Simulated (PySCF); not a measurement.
# doublet [TiOF2]+: levels of theory compared

Aim: a comparison of 3 runs (U-revPBE/cc-pVDZ, UB3LYP/cc-pVDZ, UPBE0/cc-pVDZ) of doublet [TiOF2]+. 

The calculation is run with PySCF 2.14.0.

6 further runs of the same task are left out: 2 that didn't finish, 4 set aside as unsound or not needed.

## (1) The system as given

[TiOF2]+ has 4 atoms, charge +1, and is taken as a doublet. As SMILES of the parent species, `[O]=[Ti]([F])[F]`. The shape comes from GFN2-xTB, which is rough for such elements, and wasn't checked as a minimum. That shape belongs to the parent species and isn't relaxed for this state.

Bond lengths: O1–Ti2 1.596 Å, Ti2–F3 1.722 Å, Ti2–F4 1.721 Å. Angles: O1–Ti2–F3 111.7°, O1–Ti2–F4 111.8°, F3–Ti2–F4 113.6°.

## (2) The energy at U-revPBE/cc-pVDZ (run 1)

job.py reads:

```python
from pyscf import gto, dft

mol = gto.M(
    atom='''
O      0.238219     0.958923     2.768921
Ti    -0.573589    -0.313902     0.156885
F      1.574917    -2.559653    -0.808878
F     -1.239547     1.914652    -2.116928
''',
    max_memory=1860,
    verbose=3,
    basis='cc-pvdz',
    unit='bohr',
    charge=1,
    spin=1,
)

mf = dft.UKS(mol)
mf.xc = 'revpbe'
mf.conv_tol = 1e-10
mf.grids.level = 5
mf.kernel()
if not mf.converged:
    mf = mf.newton().run(mf.mo_coeff, mf.mo_occ)

e_tot = mf.e_tot
print(f'total energy: {e_tot:.8f} hartree')
```

Launch:

```console
OMP_NUM_THREADS=1 python job.py
```

Standard output:

```text
converged SCF energy = -1123.99364511798  <S^2> = 0.75713008  2S+1 = 2.0071174
total energy: -1123.99364512 hartree
```

It took 16 s on 1 thread of AMD EPYC 9R45 (Zen 5), shared host; peak memory 0.44 GiB.

## (3) A single-point energy at UB3LYP/cc-pVDZ (run 2)

input.py reads:

```python
from pyscf import gto, dft

mol = gto.Mole()
mol.atom = '''
O      0.238219     0.958923     2.768921
Ti    -0.573589    -0.313902     0.156885
F      1.574917    -2.559653    -0.808878
F     -1.239547     1.914652    -2.116928
'''
mol.spin = 1
mol.basis = 'cc-pvdz'
mol.max_memory = 1860
mol.unit = 'bohr'
mol.verbose = 4
mol.charge = 1
mol.build()

mf = dft.UKS(mol, xc='b3lyp')
mf.grids.level = 5
mf.conv_tol = 1e-10
mf.kernel()
if not mf.converged:
    mf = mf.newton().run(mf.mo_coeff, mf.mo_occ)

etot = mf.e_tot
print('E = %.10f Eh' % etot)
```

Launch:

```console
OMP_NUM_THREADS=1 python input.py
```

Standard output:

```text
PySCF version 2.14.0

[INPUT] num. atoms = 4
[INPUT] num. electrons = 47
[INPUT] charge = 1
[INPUT] spin (= nelec alpha-beta = 2S) = 1
[INPUT] symmetry False subgroup None
[INPUT] Mole.unit = bohr
[INPUT] Symbol           X                Y                Z      unit          X                Y                Z       unit  Magmom
[INPUT]  1 O      0.126060066008   0.507440198627   1.465249892038 AA    0.238219000000   0.958923000000   2.768921000000 Bohr   0.0
[INPUT]  2 Ti    -0.303530227234  -0.166109784862   0.083019966735 AA   -0.573589000000  -0.313902000000   0.156885000000 Bohr   0.0
[INPUT]  3 F      0.833410185490  -1.354510035463  -0.428039804015 AA    1.574917000000  -2.559653000000  -0.808878000000 Bohr   0.0
[INPUT]  4 F     -0.655940024264   1.013190205242  -1.120230054758 AA   -1.239547000000   1.914652000000  -2.116928000000 Bohr   0.0

nuclear repulsion = 222.651598083377
number of shells = 22
number of NR pGTOs = 200
number of NR cGTOs = 85
basis = cc-pvdz
ecp = {}

[... 151 lines left out ...]
converged SCF energy = -1124.15011842787  <S^2> = 0.75876133  2S+1 = 2.0087422
E = -1124.1501184279 Eh
```

It took 28 s on 1 thread of AMD EPYC 9R45 (Zen 5), shared host; peak memory 0.44 GiB.

## (4) The energy at UPBE0/cc-pVDZ (run 3)

job.py reads:

```python
from pyscf import gto, dft

molecule = gto.M(
    atom='''
O      0.126060     0.507440     1.465250
Ti    -0.303530    -0.166110     0.083020
F      0.833410    -1.354510    -0.428040
F     -0.655940     1.013190    -1.120230
''',
    verbose=3,
    basis='cc-pvdz',
    max_memory=1860,
    spin=1,
    charge=1,
)

myscf = dft.UKS(molecule)
myscf.xc = 'pbe0'
myscf.grids.level = 5
myscf.conv_tol = 1e-10
myscf.kernel()
if not myscf.converged:
    myscf = myscf.newton().run(myscf.mo_coeff, myscf.mo_occ)

etot = myscf.e_tot
print(f'total energy: {etot:.8f} hartree')
```

Launch:

```console
OMP_NUM_THREADS=1 python job.py
```

Standard output:

```text
converged SCF energy = -1123.66298264256  <S^2> = 0.75872419  2S+1 = 2.0087052
total energy: -1123.66298264 hartree
```

It took 32 s on 1 thread of AMD EPYC 9R45 (Zen 5), shared host; peak memory 0.44 GiB.

## (5) The series

```
run             level   energy (Eh)  HOMO energy (eV)  LUMO energy (eV)   ⟨S²⟩  wall time
  1  U-revPBE/cc-pVDZ  -1123.993645            -16.30            -15.56  0.757       16 s
  2    UB3LYP/cc-pVDZ  -1124.150118            -17.74            -15.25  0.759       28 s
  3     UPBE0/cc-pVDZ  -1123.662983            -18.07            -14.84  0.759       32 s
```

## (6) Results

| quantity | value |
| --- | --- |
| run 3: total energy | -1123.66298 Eh |
| run 3: HOMO energy (highest over α and β) | -18.07 eV |
| run 3: LUMO energy (lowest over α and β) | -14.84 eV |
| run 3: ⟨S²⟩ | 0.759 |

What this shows: Totals of different functionals can't be ranked against each other. All runs together took 76 s, the longest 32 s.
